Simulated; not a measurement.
**B4O2 (triplet): geometry and frequencies at several levels**

Aim: geometry and frequencies at several levels, for B4O2 (triplet), with the cost of each level. Spin multiplicity 3.

Program: an electronic-structure code. Level of theory: the levels named in each step. These are calculated values, not measurements.

### Step 1. Starting point

Bond lengths: O1–B2 1.198 Å, B2–B3 1.592 Å, B3–B4 1.497 Å, B4–B5 1.592 Å, B5–O6 1.198 Å. Angles: O1–B2–B3 180.0°, B2–B3–B4 180.0°, B3–B4–B5 180.0°, B4–B5–O6 180.0°.

Structure file:

```xyz
6

O     0.0000    0.0000   -3.5383
B     0.0000    0.0000   -2.3399
B     0.0000    0.0000   -0.7483
B     0.0000    0.0000    0.7482
B     0.0000    0.0000    2.3400
O     0.0000    0.0000    3.5383
```

### Step 2. A rough first relaxation, PBE-D4/def2-SVP

File input.yaml:

```yaml
crystal:
  periodic: [false, false, false]
  atoms:
    - { symbol: O, position_ang: [0.0, 0.0, -3.53831] }
    - { symbol: B, position_ang: [0.0, 0.0, -2.33994] }
    - { symbol: B, position_ang: [0.0, 0.0, -0.74833] }
    - { symbol: B, position_ang: [0.0, 0.0, 0.74824] }
    - { symbol: B, position_ang: [0.0, 0.0, 2.34001] }
    - { symbol: O, position_ang: [0.0, 0.0, 3.53833] }
magnetization:
  spin_polarized: true
  initial_magnetization: 2
basis:
  gaussian: { orbitals: def2-SVP }
hamiltonian:
  xc: pbe
  dispersion: d4
relax:
  f_tol: 0.03
  max_steps: 200
```

Command:

```sh
$ dft run input.yaml --threads 2 --pin off --max-ram 5120MiB --backend cpu --events-out ev --progress --plain --runs-dir out
```

Standard output, shortened:

```text
Warning: RAYON_NUM_THREADS=2 ignored (pool sized by the plan → 2); use --threads N
[...]
Functional definition: PBE
[...]
902 factors; their error is unknown
[...]
mean field -6784.73625815 eV, -249.3344586276 hartree, gradient 1.2e-5 eV, S^2 2.005288; 0 other end points of the search recorded, 0 dependent functions left out
[...]
reference -6784.73629482 eV, -249.3344599750 hartree; 19, 17 occupied and 65, 67 virtual orbitals, 902 factors
relax step   1: F+E_penalty+E_count = -6784.86878834 eV  Δ(F+E_penalty+E_count) = +0.000e0 eV  max|allowed force component| = 1.965e0 eV/Å  Δτ_max = 0.0000 Å  (34 SCF iters, accepted)
[...]
relax step   2: F+E_penalty+E_count = -6784.99173377 eV  Δ(F+E_penalty+E_count) = -1.229e-1 eV  max|allowed force component| = 2.579e-1 eV/Å  Δτ_max = 0.0686 Å  (31 SCF iters, accepted)
[...]
relax step   3: F+E_penalty+E_count = -6784.99796278 eV  Δ(F+E_penalty+E_count) = -6.229e-3 eV  max|allowed force component| = 1.648e-2 eV/Å  Δτ_max = 0.0197 Å  (32 SCF iters, accepted)
902 factors; their error is unknown
mean field -6784.86823698 eV, -249.3393087601 hartree, gradient 4.7e-5 eV, S^2 2.005763; 1 other end points of the search recorded, 0 dependent functions left out
[...]
reference -6784.86827369 eV, -249.3393101094 hartree; 19, 17 occupied and 65, 67 virtual orbitals, 902 factors
Total energy: -6784.99799949 eV, -249.3440774445 hartree
Atom 0 at     0.000000     0.000000    -3.626605 Å, force    -0.000000     0.000000    -0.002132 eV/Å
Atom 1 at    -0.000000    -0.000000    -2.406727 Å, force     0.000000    -0.000000    -0.016477 eV/Å
Atom 2 at    -0.000000    -0.000000    -0.771964 Å, force     0.000000    -0.000000     0.007052 eV/Å
Atom 3 at     0.000000     0.000000     0.771960 Å, force    -0.000000     0.000000    -0.006919 eV/Å
Atom 4 at     0.000000     0.000000     2.406729 Å, force     0.000000     0.000000     0.016242 eV/Å
Atom 5 at    -0.000000    -0.000000     3.626606 Å, force    -0.000000    -0.000000     0.002234 eV/Å
Dipole moment:     0.000000     0.000000     0.000001 e Å
```

It took 10 s on 2 threads of Intel Xeon at 2.50GHz (Skylake/Cascade Lake), shared host; peak memory 0.15 GiB.

Relaxation path:

| step | energy from step 1 (eV) | largest force component (eV/Å) |
| --- | --- | --- |
| 1 | 0.0000 | 1.9645 |
| 2 | -0.1229 | 0.2579 |
| 3 | -0.1292 | 0.0165 |

Step 1 is the start.

Before: Bond lengths: O1–B2 1.198 Å, B2–B3 1.592 Å, B3–B4 1.497 Å, B4–B5 1.592 Å, B5–O6 1.198 Å. Angles: O1–B2–B3 180.0°, B2–B3–B4 180.0°, B3–B4–B5 180.0°, B4–B5–O6 180.0°.

After: Bond lengths: O1–B2 1.220 Å, B2–B3 1.635 Å, B3–B4 1.544 Å, B4–B5 1.635 Å, B5–O6 1.220 Å. Angles: O1–B2–B3 180.0°, B2–B3–B4 180.0°, B3–B4–B5 180.0°, B4–B5–O6 180.0°.

### Step 3. Relaxation, HF/STO-3G

File input.yaml:

```yaml
crystal:
  periodic: [false, false, false]
  atoms:
    - { symbol: O, position_ang: [0.0, 0.0, -3.6266045] }
    - { symbol: B, position_ang: [0.0, 0.0, -2.4067266] }
    - { symbol: B, position_ang: [0.0, 0.0, -0.77196384] }
    - { symbol: B, position_ang: [0.0, 0.0, 0.77196017] }
    - { symbol: B, position_ang: [0.0, 0.0, 2.40672911] }
    - { symbol: O, position_ang: [0.0, 0.0, 3.62660566] }
magnetization:
  spin_polarized: true
  initial_magnetization: 2
basis:
  gaussian: { orbitals: STO-3G }
hamiltonian:
  xc: hf
relax:
  f_tol: 0.002
  max_steps: 150
```

Command:

```sh
$ dft run input.yaml --threads 2 --pin off --max-ram 5120MiB --backend cpu --events-out ev --progress --plain --runs-dir out
```

Standard output, shortened:

```text
Warning: RAYON_NUM_THREADS=2 ignored (pool sized by the plan → 2); use --threads N
[...]
Functional definition: HF
[...]
442 factors; integrals over basis functions are off by at most 4.9e-5 eV
[...]
mean field -6670.87291051 eV, -245.1500577811 hartree, gradient 2.5e-5 eV, S^2 2.110544; 1 other end points of the search recorded, 0 dependent functions left out
[...]
reference -6670.87291051 eV, -245.1500577811 hartree; 19, 17 occupied and 11, 13 virtual orbitals, 442 factors
relax step   1: F+E_penalty+E_count = -6670.87291051 eV  Δ(F+E_penalty+E_count) = +0.000e0 eV  max|allowed force component| = 4.136e0 eV/Å  Δτ_max = 0.0000 Å  (211 SCF iters, accepted)
[...]
relax step   3: F+E_penalty+E_count = -6671.29348786 eV  Δ(F+E_penalty+E_count) = -2.798e-3 eV  max|allowed force component| = 2.437e-2 eV/Å  Δτ_max = 0.0080 Å  (39 SCF iters, accepted)
[...]
442 factors; integrals over basis functions are off by at most 4.0e-5 eV
[...]
mean field -6671.29349888 eV, -245.1655141187 hartree, gradient 2.1e-5 eV, S^2 2.059260; 1 other end points of the search recorded, 0 dependent functions left out
[...]
reference -6671.29349888 eV, -245.1655141187 hartree; 19, 17 occupied and 11, 13 virtual orbitals, 442 factors
Total energy: -6671.29349888 eV, -245.1655141187 hartree
Atom 0 at    -0.000000     0.000000    -3.512319 Å, force     0.000000    -0.000000    -0.000245 eV/Å
Atom 1 at     0.000000    -0.000000    -2.331779 Å, force    -0.000000     0.000000     0.000354 eV/Å
Atom 2 at     0.000000    -0.000000    -0.723029 Å, force    -0.000000    -0.000000     0.000204 eV/Å
Atom 3 at     0.000000    -0.000000     0.723025 Å, force    -0.000000     0.000000    -0.000204 eV/Å
Atom 4 at    -0.000000    -0.000000     2.331782 Å, force    -0.000000    -0.000000    -0.000354 eV/Å
Atom 5 at    -0.000000     0.000000     3.512320 Å, force     0.000000    -0.000000     0.000245 eV/Å
Dipole moment:     0.000000     0.000000     0.000000 e Å
```

Run time: 5.1 s. Hardware: 2 threads of Intel Xeon at 2.50GHz (Skylake/Cascade Lake), shared host; peak memory 0.093 GiB.

Step by step:

```csv
step,energy from step 1 (eV),largest force component (eV/Å)
1,0.0000,4.1364
2,-0.4178,0.4641
3,-0.4206,0.0244
4,-0.4206,0.0004
```

Step 1 is the start.

Before: Bond lengths: O1–B2 1.220 Å, B2–B3 1.635 Å, B3–B4 1.544 Å, B4–B5 1.635 Å, B5–O6 1.220 Å. Angles: O1–B2–B3 180.0°, B2–B3–B4 180.0°, B3–B4–B5 180.0°, B4–B5–O6 180.0°.

After: Bond lengths: O1–B2 1.181 Å, B2–B3 1.609 Å, B3–B4 1.446 Å, B4–B5 1.609 Å, B5–O6 1.181 Å. Angles: O1–B2–B3 180.0°, B2–B3–B4 180.0°, B3–B4–B5 180.0°, B4–B5–O6 180.0°.

### Step 4. Frequencies, HF/STO-3G

File input.yaml:

```yaml
crystal:
  periodic: [false, false, false]
  atoms:
    - { symbol: O, position_ang: [0.0, 0.0, -3.51231878] }
    - { symbol: B, position_ang: [0.0, 0.0, -2.33177935] }
    - { symbol: B, position_ang: [0.0, 0.0, -0.72302876] }
    - { symbol: B, position_ang: [0.0, 0.0, 0.7230254] }
    - { symbol: B, position_ang: [0.0, 0.0, 2.33178164] }
    - { symbol: O, position_ang: [0.0, 0.0, 3.51231985] }
magnetization:
  spin_polarized: true
  initial_magnetization: 2
basis:
  gaussian: { orbitals: STO-3G }
hamiltonian:
  xc: hf
phonons: {}
```

Command:

```sh
$ dft run input.yaml --threads 2 --pin off --max-ram 5120MiB --backend cpu --events-out ev --progress --plain --runs-dir out
```

Standard output, shortened:

```text
Warning: RAYON_NUM_THREADS=2 ignored (pool sized by the plan → 2); use --threads N
[...]
[... 1 set-up line as earlier in the session ...]
[...]
443 factors; integrals over basis functions are off by at most 4.4e-5 eV
[...]
mean field -6671.29350017 eV, -245.1655141660 hartree, gradient 8.8e-5 eV, S^2 2.059256; 0 other end points of the search recorded, 0 dependent functions left out
[...]
reference -6671.29350017 eV, -245.1655141660 hartree; 19, 17 occupied and 11, 13 virtual orbitals, 443 factors
[...]
443 factors; integrals over basis functions are off by at most 4.4e-5 eV
[...]
mean field -6671.29349447 eV, -245.1655139567 hartree, gradient 1.0e-6 eV, S^2 2.059261; 0 other end points of the search recorded, 0 dependent functions left out
[...]
reference -6671.29349447 eV, -245.1655139567 hartree; 19, 17 occupied and 11, 13 virtual orbitals, 443 factors
[...]
443 factors; integrals over basis functions are off by at most 4.4e-5 eV
[...]
reference -6671.29324725 eV, -245.1655048716 hartree; 19, 17 occupied and 11, 13 virtual orbitals, 443 factors
Total energy: -6671.29350017 eV, -245.1655141660 hartree
Atom 0 at     0.000000     0.000000    -3.512319 Å, force     0.000000    -0.000000    -0.000246 eV/Å
Atom 1 at     0.000000     0.000000    -2.331779 Å, force    -0.000000     0.000000     0.000339 eV/Å
Atom 2 at     0.000000     0.000000    -0.723029 Å, force     0.000000     0.000000     0.000250 eV/Å
Atom 3 at     0.000000     0.000000     0.723025 Å, force     0.000000    -0.000000    -0.000250 eV/Å
Atom 4 at     0.000000     0.000000     2.331782 Å, force    -0.000000     0.000000    -0.000339 eV/Å
Atom 5 at     0.000000     0.000000     3.512320 Å, force     0.000000    -0.000000     0.000246 eV/Å
Dipole moment:     0.000000    -0.000000     0.000000 e Å
Vibrations: 90.18 90.18 245.55 245.55 464.78 500.84 500.84 555.63 555.63 947.41 1822.81 2336.58 2356.89 cm⁻¹, zero-point energy 0.664113 eV
```

Wall time 13 s (2 threads of Intel Xeon at 2.50GHz (Skylake/Cascade Lake), shared host); peak memory 0.092 GiB.

Harmonic frequencies (cm⁻¹; negative: imaginary): 90, 90, 246, 246, 465, 501, 501, 556, 556, 947, 1823, 2337, 2357.

### Step 5. Relaxation, HF/6-31G*

File input.yaml:

```yaml
crystal:
  periodic: [false, false, false]
  atoms:
    - { symbol: O, position_ang: [0.0, 0.0, -3.6266045] }
    - { symbol: B, position_ang: [0.0, 0.0, -2.4067266] }
    - { symbol: B, position_ang: [0.0, 0.0, -0.77196384] }
    - { symbol: B, position_ang: [0.0, 0.0, 0.77196017] }
    - { symbol: B, position_ang: [0.0, 0.0, 2.40672911] }
    - { symbol: O, position_ang: [0.0, 0.0, 3.62660566] }
magnetization:
  spin_polarized: true
  initial_magnetization: 2
basis:
  gaussian: { orbitals: "6-31G*" }
hamiltonian:
  xc: hf
relax:
  f_tol: 0.002
  max_steps: 150
```

Command:

```sh
$ dft run input.yaml --threads 2 --pin off --max-ram 5120MiB --backend cpu --events-out ev --progress --plain --runs-dir out
```

Standard output, shortened:

```text
Warning: RAYON_NUM_THREADS=2 ignored (pool sized by the plan → 2); use --threads N
[...]
[... 1 set-up line as earlier in the session ...]
[...]
918 factors; integrals over basis functions are off by at most 2.0e-4 eV
[...]
mean field -6761.22618736 eV, -248.4704794619 hartree, gradient 2.1e-5 eV, S^2 2.017570; 0 other end points of the search recorded, 0 dependent functions left out
[...]
reference -6761.22618736 eV, -248.4704794619 hartree; 19, 17 occupied and 71, 73 virtual orbitals, 918 factors
relax step   1: F+E_penalty+E_count = -6761.22618736 eV  Δ(F+E_penalty+E_count) = +0.000e0 eV  max|allowed force component| = 3.775e0 eV/Å  Δτ_max = 0.0000 Å  (140 SCF iters, accepted)
[...]
relax step   3: F+E_penalty+E_count = -6761.38239010 eV  Δ(F+E_penalty+E_count) = -1.317e-3 eV  max|allowed force component| = 1.062e-2 eV/Å  Δτ_max = 0.0040 Å  (43 SCF iters, accepted)
[...]
918 factors; integrals over basis functions are off by at most 1.6e-4 eV
[...]
mean field -6761.38239313 eV, -248.4762199181 hartree, gradient 6.7e-5 eV, S^2 2.015464; 1 other end points of the search recorded, 0 dependent functions left out
[...]
reference -6761.38239313 eV, -248.4762199181 hartree; 19, 17 occupied and 71, 73 virtual orbitals, 918 factors
Total energy: -6761.38239313 eV, -248.4762199181 hartree
Atom 0 at    -0.000000    -0.000000    -3.598461 Å, force    -0.000000    -0.000000     0.000529 eV/Å
Atom 1 at    -0.000000    -0.000000    -2.411876 Å, force     0.000000     0.000000    -0.000391 eV/Å
Atom 2 at     0.000000     0.000000    -0.751562 Å, force    -0.000000     0.000000     0.000047 eV/Å
Atom 3 at     0.000000     0.000000     0.751558 Å, force    -0.000000    -0.000000    -0.000047 eV/Å
Atom 4 at    -0.000000    -0.000000     2.411879 Å, force     0.000000     0.000000     0.000391 eV/Å
Atom 5 at    -0.000000    -0.000000     3.598462 Å, force    -0.000000    -0.000000    -0.000529 eV/Å
Dipole moment:    -0.000000    -0.000000    -0.000000 e Å
```

Wall time 17 s (2 threads of Intel Xeon at 2.50GHz (Skylake/Cascade Lake), shared host); peak memory 0.25 GiB.

Relaxation path:

| step | energy from step 1 (eV) | largest force component (eV/Å) |
| --- | --- | --- |
| 1 | 0.0000 | 3.7746 |
| 2 | -0.1549 | 0.2945 |
| 3 | -0.1562 | 0.0106 |
| 4 | -0.1562 | 0.0005 |

Step 1 is the start.

Before: Bond lengths: O1–B2 1.220 Å, B2–B3 1.635 Å, B3–B4 1.544 Å, B4–B5 1.635 Å, B5–O6 1.220 Å. Angles: O1–B2–B3 180.0°, B2–B3–B4 180.0°, B3–B4–B5 180.0°, B4–B5–O6 180.0°.

After: Bond lengths: O1–B2 1.187 Å, B2–B3 1.660 Å, B3–B4 1.503 Å, B4–B5 1.660 Å, B5–O6 1.187 Å. Angles: O1–B2–B3 180.0°, B2–B3–B4 180.0°, B3–B4–B5 180.0°, B4–B5–O6 180.0°.

### Step 6. Frequencies, HF/6-31G*

File input.yaml:

```yaml
crystal:
  periodic: [false, false, false]
  atoms:
    - { symbol: O, position_ang: [0.0, 0.0, -3.59846079] }
    - { symbol: B, position_ang: [0.0, 0.0, -2.41187611] }
    - { symbol: B, position_ang: [0.0, 0.0, -0.75156172] }
    - { symbol: B, position_ang: [0.0, 0.0, 0.75155767] }
    - { symbol: B, position_ang: [0.0, 0.0, 2.41187876] }
    - { symbol: O, position_ang: [0.0, 0.0, 3.59846219] }
magnetization:
  spin_polarized: true
  initial_magnetization: 2
basis:
  gaussian: { orbitals: "6-31G*" }
hamiltonian:
  xc: hf
phonons: {}
```

Command:

```sh
$ dft run input.yaml --threads 2 --pin off --max-ram 5120MiB --backend cpu --events-out ev --progress --plain --runs-dir out
```

Standard output, shortened:

```text
Warning: RAYON_NUM_THREADS=2 ignored (pool sized by the plan → 2); use --threads N
[...]
[... 1 set-up line as earlier in the session ...]
[...]
916 factors; integrals over basis functions are off by at most 3.4e-4 eV
[...]
mean field -6761.38239283 eV, -248.4762199071 hartree, gradient 5.1e-5 eV, S^2 2.015464; 0 other end points of the search recorded, 0 dependent functions left out
[...]
reference -6761.38239283 eV, -248.4762199071 hartree; 19, 17 occupied and 71, 73 virtual orbitals, 916 factors
[...]
916 factors; integrals over basis functions are off by at most 3.4e-4 eV
mean field -6761.38238785 eV, -248.4762197238 hartree, gradient 2.4e-6 eV, S^2 2.015464; 0 other end points of the search recorded, 0 dependent functions left out
[...]
reference -6761.38238785 eV, -248.4762197238 hartree; 19, 17 occupied and 71, 73 virtual orbitals, 916 factors
[...]
916 factors; integrals over basis functions are off by at most 3.4e-4 eV
[...]
reference -6761.38219829 eV, -248.4762127575 hartree; 19, 17 occupied and 71, 73 virtual orbitals, 916 factors
Total energy: -6761.38239283 eV, -248.4762199071 hartree
Atom 0 at     0.000000     0.000000    -3.598461 Å, force    -0.000000    -0.000000     0.000519 eV/Å
Atom 1 at     0.000000     0.000000    -2.411876 Å, force     0.000000    -0.000000    -0.000386 eV/Å
Atom 2 at     0.000000     0.000000    -0.751562 Å, force    -0.000000     0.000000     0.000047 eV/Å
Atom 3 at     0.000000     0.000000     0.751558 Å, force     0.000000    -0.000000    -0.000047 eV/Å
Atom 4 at     0.000000     0.000000     2.411879 Å, force     0.000000    -0.000000     0.000386 eV/Å
Atom 5 at     0.000000     0.000000     3.598462 Å, force    -0.000000     0.000000    -0.000519 eV/Å
Dipole moment:    -0.000000     0.000000     0.000000 e Å
Vibrations: 86.59 86.59 239.90 239.90 412.50 459.79 459.79 504.58 504.58 852.32 1592.52 2191.77 2216.48 cm⁻¹, zero-point energy 0.610456 eV
```

Wall time 37 s (2 threads of Intel Xeon at 2.50GHz (Skylake/Cascade Lake), shared host); peak memory 0.25 GiB.

Harmonic frequencies (cm⁻¹; negative: imaginary): 87, 87, 240, 240, 413, 460, 460, 505, 505, 852, 1593, 2192, 2216.

### Step 7. Relaxation, LDA/def2-SVP

File input.yaml:

```yaml
crystal:
  periodic: [false, false, false]
  atoms:
    - { symbol: O, position_ang: [0.0, 0.0, -3.6266045] }
    - { symbol: B, position_ang: [0.0, 0.0, -2.4067266] }
    - { symbol: B, position_ang: [0.0, 0.0, -0.77196384] }
    - { symbol: B, position_ang: [0.0, 0.0, 0.77196017] }
    - { symbol: B, position_ang: [0.0, 0.0, 2.40672911] }
    - { symbol: O, position_ang: [0.0, 0.0, 3.62660566] }
magnetization:
  spin_polarized: true
  initial_magnetization: 2
basis:
  gaussian: { orbitals: def2-SVP }
hamiltonian:
  xc: lda
relax:
  f_tol: 0.002
  max_steps: 150
```

Command:

```sh
$ dft run input.yaml --threads 2 --pin off --max-ram 5120MiB --backend cpu --events-out ev --progress --plain --runs-dir out
```

Standard output, shortened:

```text
Warning: RAYON_NUM_THREADS=2 ignored (pool sized by the plan → 2); use --threads N
[...]
Functional definition: SPW92
[...]
902 factors; their error is unknown
[...]
mean field -6733.91723225 eV, -247.4668938720 hartree, gradient 4.0e-5 eV, S^2 2.003052; 0 other end points of the search recorded, 0 dependent functions left out
[...]
reference -6733.91726602 eV, -247.4668951130 hartree; 19, 17 occupied and 65, 67 virtual orbitals, 902 factors
relax step   1: F+E_penalty+E_count = -6733.91723225 eV  Δ(F+E_penalty+E_count) = +0.000e0 eV  max|allowed force component| = 6.612e-1 eV/Å  Δτ_max = 0.0000 Å  (31 SCF iters, accepted)
[...]
relax step   3: F+E_penalty+E_count = -6733.92549552 eV  Δ(F+E_penalty+E_count) = -2.734e-4 eV  max|allowed force component| = 4.155e-3 eV/Å  Δτ_max = 0.0041 Å  (25 SCF iters, accepted)
[...]
relax step   4: F+E_penalty+E_count = -6733.92549570 eV  Δ(F+E_penalty+E_count) = -1.768e-7 eV  max|allowed force component| = 2.056e-4 eV/Å  Δτ_max = 0.0000 Å  (21 SCF iters, accepted)
902 factors; their error is unknown
mean field -6733.92549570 eV, -247.4671975482 hartree, gradient 1.1e-5 eV, S^2 2.002975; 1 other end points of the search recorded, 0 dependent functions left out
[...]
reference -6733.92552947 eV, -247.4671987894 hartree; 19, 17 occupied and 65, 67 virtual orbitals, 902 factors
Total energy: -6733.92552947 eV, -247.4671987894 hartree
Atom 0 at     0.000000    -0.000000    -3.605703 Å, force    -0.000000     0.000000    -0.000139 eV/Å
Atom 1 at     0.000000    -0.000000    -2.393557 Å, force     0.000000     0.000000     0.000206 eV/Å
Atom 2 at    -0.000000    -0.000000    -0.769424 Å, force     0.000000    -0.000000    -0.000095 eV/Å
Atom 3 at    -0.000000     0.000000     0.769420 Å, force    -0.000000    -0.000000     0.000095 eV/Å
Atom 4 at    -0.000000     0.000000     2.393559 Å, force     0.000000     0.000000    -0.000206 eV/Å
Atom 5 at     0.000000    -0.000000     3.605704 Å, force    -0.000000    -0.000000     0.000139 eV/Å
Dipole moment:    -0.000000    -0.000000    -0.000000 e Å
```

Run time: 7.3 s. Hardware: 2 threads of Intel Xeon at 2.50GHz (Skylake/Cascade Lake), shared host; peak memory 0.13 GiB.

Step by step:

| step | E - E(step 1) (eV) | largest force component (eV/Å) |
| --- | --- | --- |
| 1 | 0.0000 | 0.6612 |
| 2 | -0.0080 | 0.0969 |
| 3 | -0.0083 | 0.0042 |
| 4 | -0.0083 | 0.0002 |

Step 1 is the start.

Before: Bond lengths: O1–B2 1.220 Å, B2–B3 1.635 Å, B3–B4 1.544 Å, B4–B5 1.635 Å, B5–O6 1.220 Å. Angles: O1–B2–B3 180.0°, B2–B3–B4 180.0°, B3–B4–B5 180.0°, B4–B5–O6 180.0°.

After: Bond lengths: O1–B2 1.212 Å, B2–B3 1.624 Å, B3–B4 1.539 Å, B4–B5 1.624 Å, B5–O6 1.212 Å. Angles: O1–B2–B3 180.0°, B2–B3–B4 180.0°, B3–B4–B5 180.0°, B4–B5–O6 180.0°.

(Continued in part 2 of 2.)
